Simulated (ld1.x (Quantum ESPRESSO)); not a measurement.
# Pseudopotential generation for fermium: TM, PBE, part 2 of 2

Aim: build the potential from the settings below, then test how well it stands in for the atom: other configurations, scattering, ghost states and the plane-wave cutoff that it needs.

ld1.x (Quantum ESPRESSO) 7.5; PBE, scalar-relativistic. Step numbers count through all parts.

### Step 3. Testing the new file in other configurations

Fm.test.in reads:

```
 &input
   title='Fm', zed=100., rel=1, dft='PBE', iswitch=2,
   config='[Rn] 5f12 6d0 7s1 7p0'
 /
 &test
   file_pseudo='Fm.UPF', nconf=8,
   configts(1)='5f12 6p6 6d0 7s1 7p0',
   configts(2)='5f12 6p6 6d0 7s2 7p0',
   configts(3)='5f12 6p6 6d0 7s0 7p0',
   configts(4)='5f11 6p6 6d0 7s0 7p0',
   configts(5)='5f12 6p6 6d1 7s1 7p0',
   configts(6)='5f12 6p6 6d0 7s0 7p1',
   configts(7)='5f12 6p6 6d0 7s0 7p2',
   configts(8)='5f12 6p5 6d0 7s2 7p0'
 /
```

Run with:

```
ld1.x < Fm.test.in > Fm.test.out
```

Fm.test.out, the pseudopotential blocks, each with the warnings that came before it:

```text
     Warning: n=3, l=1 expected 1 nodes, found 2
     ---------------------- Testing the pseudopotential ----------------------

     Fm
     scalar relativistic calculation

     atomic number is100.00   valence charge is 20.00
     dft =PBE   lsd =0 sic =0 latt =0  beta=0.20 tr2=1.0E-14
     mesh =1297 r(mesh) =  98.97129 xmin = -7.00 dx = 0.01250

     n l     nl             e AE (Ry)        e PS (Ry)    De AE-PS (Ry)
     4 3     5F   1(12.00)       -0.86707       -0.86685       -0.00021
     2 1     6P   1( 6.00)       -2.33375       -2.33375        0.00000
     3 2     6D   1( 0.00)       -0.45709       -0.45709        0.00000
     1 0     7S   1( 1.00)       -0.70329       -0.70330        0.00000
     3 1     7P   1( 0.00)       -0.37777       -0.37777        0.00000

     eps = 6.5E-15  iter =  6

     Etot =  -69466.802754 Ry,  -34733.401377 Ha, -945144.000502 eV
     Etotps =  -376.696892 Ry,    -188.348446 Ha,   -5125.222315 eV

     Ekin =     238.458735 Ry,     119.229368 Ha,    3244.396373 eV
     Encl =    -719.634095 Ry,    -359.817048 Ha,   -9791.120662 eV
     Ehrt =     242.302500 Ry,     121.151250 Ha,    3296.693460 eV
     Ecxc =    -154.120740 Ry,     -77.060370 Ha,   -2096.919497 eV
     (Ecc =    -113.615340 Ry,     -56.807670 Ha,   -1545.815452 eV)
     Epseu=      16.296708 Ry,       8.148354 Ha,     221.728012 eV

     ---------------------- End of pseudopotential test ----------------------

     ---------------------- Testing the pseudopotential ----------------------

     Fm
     scalar relativistic calculation

     atomic number is100.00   valence charge is 20.00
     dft =PBE   lsd =0 sic =0 latt =0  beta=0.20 tr2=1.0E-14
     mesh =1297 r(mesh) =  98.97129 xmin = -7.00 dx = 0.01250

     n l     nl             e AE (Ry)        e PS (Ry)    De AE-PS (Ry)
     4 3     5F   1(12.00)       -0.36523       -0.37022        0.00499
     2 1     6P   1( 6.00)       -1.83000       -1.83294        0.00294
     3 2     6D   1( 0.00)       -0.03638       -0.03689        0.00051
     1 0     7S   1( 2.00)       -0.29739       -0.29757        0.00017
     3 1     7P   1( 0.00)       -0.06100       -0.06100        0.00000

     eps = 4.7E-15  iter = 11

     Etot =  -69467.297761 Ry,  -34733.648881 Ha, -945150.735424 eV
     Etotps =  -377.192342 Ry,    -188.596171 Ha,   -5131.963247 eV
     dEtot_ae =      -0.495008 Ry
     dEtot_ps =      -0.495449 Ry,   Delta E=       0.000442 Ry

     Ekin =     238.191134 Ry,     119.095567 Ha,    3240.755468 eV
     Encl =    -729.392021 Ry,    -364.696010 Ha,   -9923.884000 eV
     Ehrt =     251.970038 Ry,     125.985019 Ha,    3428.227011 eV
     Ecxc =    -154.412864 Ry,     -77.206432 Ha,   -2100.894046 eV
     (Ecc =    -113.615340 Ry,     -56.807670 Ha,   -1545.815452 eV)
     Epseu=      16.451372 Ry,       8.225686 Ha,     223.832320 eV

     ---------------------- End of pseudopotential test ----------------------

     ---------------------- Testing the pseudopotential ----------------------

     Fm
     scalar relativistic calculation

     atomic number is100.00   valence charge is 20.00
     dft =PBE   lsd =0 sic =0 latt =0  beta=0.20 tr2=1.0E-14
     mesh =1297 r(mesh) =  98.97129 xmin = -7.00 dx = 0.01250

     n l     nl             e AE (Ry)        e PS (Ry)    De AE-PS (Ry)
     4 3     5F   1(12.00)       -1.44694       -1.44022       -0.00672  !
     2 1     6P   1( 6.00)       -2.91314       -2.91077       -0.00237
     3 2     6D   1( 0.00)       -0.95710       -0.95684       -0.00026
     1 0     7S   1( 0.00)       -1.15878       -1.16054        0.00176
     3 1     7P   1( 0.00)       -0.73671       -0.73671        0.00000

     eps = 2.7E-15  iter =  9

     Etot =  -69465.874330 Ry,  -34732.937165 Ha, -945131.368659 eV
     Etotps =  -375.767247 Ry,    -187.883623 Ha,   -5112.573845 eV
     dEtot_ae =       0.928423 Ry
     dEtot_ps =       0.929645 Ry,   Delta E=      -0.001222 Ry

     Ekin =     238.857345 Ry,     119.428672 Ha,    3249.819734 eV
     Encl =    -708.436961 Ry,    -354.218481 Ha,   -9638.775894 eV
     Ehrt =     231.634343 Ry,     115.817172 Ha,    3151.545791 eV
     Ecxc =    -153.812166 Ry,     -76.906083 Ha,   -2092.721134 eV
     (Ecc =    -113.615340 Ry,     -56.807670 Ha,   -1545.815452 eV)
     Epseu=      15.990193 Ry,       7.995096 Ha,     217.557658 eV

     ---------------------- End of pseudopotential test ----------------------

     Warning: n=3, l=2 expected 0 nodes, found 1
     ---------------------- Testing the pseudopotential ----------------------

     Fm
     scalar relativistic calculation

     atomic number is100.00   valence charge is 20.00
     dft =PBE   lsd =0 sic =0 latt =0  beta=0.20 tr2=1.0E-14
     mesh =1297 r(mesh) =  98.97129 xmin = -7.00 dx = 0.01250

     n l     nl             e AE (Ry)        e PS (Ry)    De AE-PS (Ry)
     4 3     5F   1(11.00)       -2.56077       -2.55648       -0.00429
     2 1     6P   1( 6.00)       -3.90001       -3.90140        0.00139
     3 2     6D   1( 0.00)       -1.72905       -1.80405        0.07500  !
     1 0     7S   1( 0.00)       -1.80703       -1.80496       -0.00207
     3 1     7P   1( 0.00)       -1.26005       -1.26005        0.00000

     eps = 8.9E-15  iter = 11

     Etot =  -69463.877538 Ry,  -34731.938769 Ha, -945104.200910 eV
     Etotps =  -373.779856 Ry,    -186.889928 Ha,   -5085.534023 eV
     dEtot_ae =       2.925216 Ry
     dEtot_ps =       2.917036 Ry,   Delta E=       0.008180 Ry

     Ekin =     230.962166 Ry,     115.481083 Ha,    3142.400358 eV
     Encl =    -682.825807 Ry,    -341.412904 Ha,   -9290.318388 eV
     Ehrt =     212.575952 Ry,     106.287976 Ha,    2892.243164 eV
     Ecxc =    -152.428596 Ry,     -76.214298 Ha,   -2073.896697 eV
     (Ecc =    -113.615340 Ry,     -56.807670 Ha,   -1545.815452 eV)
     Epseu=      17.936428 Ry,       8.968214 Ha,     244.037540 eV

     ---------------------- End of pseudopotential test ----------------------

     ---------------------- Testing the pseudopotential ----------------------

     Fm
     scalar relativistic calculation

     atomic number is100.00   valence charge is 20.00
     dft =PBE   lsd =0 sic =0 latt =0  beta=0.20 tr2=1.0E-14
     mesh =1297 r(mesh) =  98.97129 xmin = -7.00 dx = 0.01250

     n l     nl             e AE (Ry)        e PS (Ry)    De AE-PS (Ry)
     4 3     5F   1(12.00)       -0.37557       -0.37701        0.00143
     2 1     6P   1( 6.00)       -1.84095       -1.84182        0.00088
     3 2     6D   1( 1.00)       -0.05295       -0.05307        0.00012
     1 0     7S   1( 1.00)       -0.31298       -0.31283       -0.00014
     3 1     7P   1( 0.00)       -0.07911       -0.07911        0.00000

     eps = 9.8E-15  iter = 11

     Etot =  -69467.037761 Ry,  -34733.518881 Ha, -945147.197946 eV
     Etotps =  -376.932302 Ry,    -188.466151 Ha,   -5128.425228 eV
     dEtot_ae =      -0.235008 Ry
     dEtot_ps =      -0.235410 Ry,   Delta E=       0.000402 Ry

     Ekin =     238.599679 Ry,     119.299839 Ha,    3246.314009 eV
     Encl =    -729.147778 Ry,    -364.573889 Ha,   -9920.560906 eV
     Ehrt =     251.810199 Ry,     125.905099 Ha,    3426.052293 eV
     Ecxc =    -154.417843 Ry,     -77.208922 Ha,   -2100.961791 eV
     (Ecc =    -113.615340 Ry,     -56.807670 Ha,   -1545.815452 eV)
     Epseu=      16.223441 Ry,       8.111721 Ha,     220.731166 eV

     ---------------------- End of pseudopotential test ----------------------

     BEWARE! Errors in PS-KS equations
     Warning: n=2, l=1 expected 0 nodes, found 1
     ---------------------- Testing the pseudopotential ----------------------

     Fm
     scalar relativistic calculation

     atomic number is100.00   valence charge is 20.00
     dft =PBE   lsd =0 sic =0 latt =0  beta=0.20 tr2=1.0E-14
     mesh =1297 r(mesh) =  98.97129 xmin = -7.00 dx = 0.01250

     n l     nl             e AE (Ry)        e PS (Ry)    De AE-PS (Ry)
     4 3     5F   1(12.00)       -0.99974       -1.44022        0.44049  !
     2 1     6P   1( 6.00)       -2.46666       -2.91077        0.44411  !
     3 2     6D   1( 0.00)       -0.55359       -0.55359        0.00000
     1 0     7S   1( 0.00)       -0.78382       -1.01897        0.23515  !
     3 1     7P   1( 1.00)       -0.44637       -0.44637        0.00000

     eps = 6.9E-15  iter = 22

     Etot =  -69466.471184 Ry,  -34733.235592 Ha, -945139.489265 eV
     Etotps =  -376.213618 Ry,    -188.106809 Ha,   -5118.647035 eV
     dEtot_ae =       0.331570 Ry
     dEtot_ps =       0.483274 Ry,   Delta E=      -0.151704 Ry

     Ekin =     238.410974 Ry,     119.205487 Ha,    3243.746550 eV
     Encl =    -708.436960 Ry,    -354.218480 Ha,   -9638.775881 eV
     Ehrt =     231.634342 Ry,     115.817171 Ha,    3151.545778 eV
     Ecxc =    -153.812166 Ry,     -76.906083 Ha,   -2092.721133 eV
     (Ecc =    -113.615340 Ry,     -56.807670 Ha,   -1545.815452 eV)
     Epseu=      15.990192 Ry,       7.995096 Ha,     217.557650 eV

     ---------------------- End of pseudopotential test ----------------------

     BEWARE! Errors in PS-KS equations
     ---------------------- Testing the pseudopotential ----------------------

     Fm
     scalar relativistic calculation

     atomic number is100.00   valence charge is 20.00
     dft =PBE   lsd =0 sic =0 latt =0  beta=0.20 tr2=1.0E-14
     mesh =1297 r(mesh) =  98.97129 xmin = -7.00 dx = 0.01250

     n l     nl             e AE (Ry)        e PS (Ry)    De AE-PS (Ry)
     4 3     5F   1(12.00)       -0.63420       -1.44022        0.80602  !
     2 1     6P   1( 6.00)       -2.10131       -2.91077        0.80946  !
     3 2     6D   1( 0.00)       -0.21274       -0.21274        0.00000
     1 0     7S   1( 0.00)       -0.45299       -0.46155        0.00855  !
     3 1     7P   1( 2.00)       -0.16791       -0.16791        0.00000

     eps = 3.0E-15  iter = 30

     Etot =  -69466.774958 Ry,  -34733.387479 Ha, -945143.622325 eV
     Etotps =  -376.103064 Ry,    -188.051532 Ha,   -5117.142878 eV
     dEtot_ae =       0.027796 Ry
     dEtot_ps =       0.593828 Ry,   Delta E=      -0.566032 Ry

     Ekin =     238.521527 Ry,     119.260764 Ha,    3245.250700 eV
     Encl =    -708.436960 Ry,    -354.218480 Ha,   -9638.775868 eV
     Ehrt =     231.634342 Ry,     115.817171 Ha,    3151.545773 eV
     Ecxc =    -153.812166 Ry,     -76.906083 Ha,   -2092.721132 eV
     (Ecc =    -113.615340 Ry,     -56.807670 Ha,   -1545.815452 eV)
     Epseu=      15.990192 Ry,       7.995096 Ha,     217.557650 eV

     ---------------------- End of pseudopotential test ----------------------

     ---------------------- Testing the pseudopotential ----------------------

     Fm
     scalar relativistic calculation

     atomic number is100.00   valence charge is 20.00
     dft =PBE   lsd =0 sic =0 latt =0  beta=0.20 tr2=1.0E-14
     mesh =1297 r(mesh) =  98.97129 xmin = -7.00 dx = 0.01250

     n l     nl             e AE (Ry)        e PS (Ry)    De AE-PS (Ry)
     4 3     5F   1(12.00)       -1.17893       -1.18838        0.00945  !
     2 1     6P   1( 5.00)       -2.60712       -2.61186        0.00474
     3 2     6D   1( 0.00)       -0.60716       -0.60271       -0.00445
     1 0     7S   1( 2.00)       -0.81063       -0.80666       -0.00398
     3 1     7P   1( 0.00)       -0.43426       -0.43426        0.00000

     eps = 5.8E-15  iter = 10

     Etot =  -69465.092950 Ry,  -34732.546475 Ha, -945120.737443 eV
     Etotps =  -374.978766 Ry,    -187.489383 Ha,   -5101.846024 eV
     dEtot_ae =       1.709803 Ry
     dEtot_ps =       1.718126 Ry,   Delta E=      -0.008322 Ry

     Ekin =     241.336269 Ry,     120.668134 Ha,    3283.547214 eV
     Encl =    -713.478434 Ry,    -356.739217 Ha,   -9707.368619 eV
     Ehrt =     236.603184 Ry,     118.301592 Ha,    3219.150312 eV
     Ecxc =    -153.652628 Ry,     -76.826314 Ha,   -2090.550505 eV
     (Ecc =    -113.615340 Ry,     -56.807670 Ha,   -1545.815452 eV)
     Epseu=      14.212843 Ry,       7.106421 Ha,     193.375574 eV

     ---------------------- End of pseudopotential test ----------------------
```

2 tests gave no usable energy difference (5f12 6p6 6d0 7s0 7p1; 5f12 6p6 6d0 7s0 7p2).

Excitation and ionisation energies from 5f12 6p6 6d0 7s1 7p0, with the error of the potential. A star marks tests that logged a warning. The frozen-core shift comes from a second all-electron run, not shown, with the core orbitals held at their reference shape; it is that run's ΔE less the relaxed one.

```tsv
valence configuration	charge	ΔE all-electron (eV)	error AE − PS (meV)	frozen-core shift (meV)
5f12 6p6 6d0 7s2 7p0	0	-6.735	+6.0	-5.7
5f12 6p6 6d0 7s0 7p0	+2	12.632	-17	+9.7
5f11 6p6 6d0 7s0 7p0 *	+3	39.800	+111	+31
5f12 6p6 6d1 7s1 7p0	0	-3.197	+5.5	-1.1
5f12 6p5 6d0 7s2 7p0	+1	23.263	-113	+66
```

### Step 4. Does it scatter like the atom?

Taken from the files of the generation run. The phase is arctan(r·u′/u) with u = r·R, unwrapped, with energies in Ry. A pole is an energy at which the radial function vanishes at the test radius. The pseudo phase is shifted by a multiple of π to meet the all-electron one at the reference energy. Levels narrower than the energy grid can be missing from the poles. n/a: a narrow level or a reset projector energy made the automatic matching unsafe. The last column is the largest difference on the grid between −1 and +1 Ry.

| channel | radius (bohr) | reference (Ry) | poles AE | poles PS | window around the reference with phases within 0.05 rad (Ry) | largest difference near zero (rad) |
| --- | --- | --- | --- | --- | --- | --- |
| s | 4.32 | -0.70 | -0.32, 2.71 | -0.33, 1.51, 3.91 | below 0.3 | 1.144 |
| p | 4.32 | -2.33 | 0.55, 3.97 | 0.50, 3.60 | n/a | n/a |
| d | 4.32 | -0.46 | -0.27, 1.98 | -0.27, 2.09 | below 0.5 | 0.114 |
| f | 4.32 | -0.87 | 1.31, 4.15 | 1.31, 4.15 | n/a | n/a |

Phases (rad) along the scan:

| E (Ry) | s AE | s PS | p AE | p PS |
| --- | --- | --- | --- | --- |
| -4.00 | 1.442 | 1.442 | 1.444 | 1.444 |
| -3.52 | 1.431 | 1.431 | 1.434 | 1.434 |
| -3.04 | 1.416 | 1.416 | 1.420 | 1.420 |
| -2.56 | 1.396 | 1.396 | 1.398 | 1.398 |
| -2.08 | 1.364 | 1.363 | -1.755 | -1.755 |
| -1.60 | 1.300 | 1.300 | -1.801 | -1.801 |
| -1.12 | 1.079 | 1.078 | -1.888 | -1.889 |
| -0.64 | -1.226 | -1.226 | -2.203 | -2.211 |
| -0.16 | -1.637 | -1.643 | -4.169 | -4.200 |
| 0.32 | -1.801 | -1.844 | -4.642 | -4.653 |
| 0.80 | -2.256 | -3.400 | -4.772 | -4.786 |
| 1.28 | -4.190 | -4.611 | -4.888 | -4.920 |
| 1.76 | -4.553 | -4.812 | -5.184 | -5.431 |
| 2.24 | -4.656 | -5.632 | -7.146 | -7.450 |
| 2.72 | -4.713 | -7.630 | -7.662 | -7.724 |
| 3.20 | -4.760 | -7.775 | -7.774 | -7.809 |
| 3.68 | -4.814 | -7.833 | -7.829 | -7.861 |
| 4.16 | -4.912 | -7.874 | -7.869 | -7.909 |
| 4.64 | -5.320 | -7.913 | -7.908 | -7.976 |

### Step 5. Cutoff and ghost test in a Bessel basis

This step uses the generator's waves and projectors in a separate script. Basis: spherical Bessel functions vanishing at 20 bohr, q² up to the cutoff; potential fixed at the reference.

All-electron valence levels (Ry): 7s -0.7033, 6p -2.3338, 7p -0.3778, 6d -0.4571, 5f -0.8671. The lowest levels of each channel (Ry) by cutoff; the last column sums, over occupied levels, occupation times the distance from the level at 400 Ry. A positive value at high cutoff is not a bound level.

| cutoff (Ry) | s #1 | s #2 | s #3 | p #1 | p #2 | p #3 | d #1 | d #2 | f #1 | Σ f·Δε (mRy) |
| --- | --- | --- | --- | --- | --- | --- | --- | --- | --- | --- |
| 8 | -17.7497 | -0.7008 | -0.2147 | -2.2718 | -0.3708 | -0.1216 | -0.4481 | -0.1309 | -0.0717 | 9916.4 |
| 25 | -37.2612 | -1.7358 | -0.7033 | -2.3336 | -0.3942 | -0.1310 | -0.4571 | -0.1326 | -0.0726 | 9533.1 |
| 50 | -45.8202 | -8.0514 | -0.7033 | -8.4778 | -2.3338 | -0.3784 | -0.4571 | -0.1328 | -0.0767 | 9481.8 |
| 100 | -48.1281 | -12.3726 | -0.7033 | -15.2615 | -2.3338 | -0.3807 | -3.9027 | -0.4571 | -0.6519 | 2579.5 |
| 180 | -48.2953 | -13.0946 | -0.7033 | -16.0315 | -2.3338 | -0.3810 | -4.6055 | -0.4571 | -0.8622 | 55.8 |
| 230 | -48.2972 | -13.1085 | -0.7033 | -16.0470 | -2.3338 | -0.3810 | -4.6180 | -0.4571 | -0.8668 | 1.4 |
| 300 | -48.2973 | -13.1098 | -0.7033 | -16.0481 | -2.3338 | -0.3810 | -4.6191 | -0.4571 | -0.8668 | 0.7 |
| 400 | -48.2973 | -13.1099 | -0.7033 | -16.0482 | -2.3338 | -0.3810 | -4.6191 | -0.4571 | -0.8669 | 0.0 |

The sum stays within 10 mRy from 230 Ry and within 1 mRy from 300 Ry. The sum leaves out empty levels, which can need more. Ghost test: ghost states, bound below the all-electron valence or empty levels of the same l: s at -657.1 eV, p at -218.3 eV, s at -178.4 eV, d at -62.8 eV.

### Step 6. Summary of results

What follows sums up all 2 parts.

| quantity | value |
| --- | --- |
| cutoffs for 10 and 1 mRy, occupied levels | 230 Ry and 300 Ry |
| bound ghosts | s at -657.12 eV, p at -218.35 eV, s at -178.37 eV, d at -62.85 eV |
| largest test error (AE − PS) | -113 meV, for 5f12 6p5 6d0 7s2 7p0 (2 tests unsolved) |
| largest phase difference near zero energy, channels read | 1.144 rad |

**Reading.** It has a bound ghost (s, p, d), a state that the atom doesn't have, and that rules the file out. By total energies transferability is poor: the largest error is 113 meV on 23.3 eV, for 5f12 6p5 6d0 7s2 7p0. Of the tests 2 gave no usable energy difference, which is a warning in itself. The potential is very hard: the looser tolerance needs 230 Ry. The slowest occupied level is 5f: taken alone it needs 230 Ry to come within 1 mRy, against 15 Ry for 6p. Near zero energy the largest phase difference among the channels read is 1.14 rad, in the s channel. The pseudo curves have a pole with no partner nearby in the atom's: s at 1.51 Ry. At positive energy that is a spurious or a displaced resonance. All of this concerns the isolated atom, not yet a solid.

Timing: the run behind this took 4 s of wall time on one thread (processor not recorded).
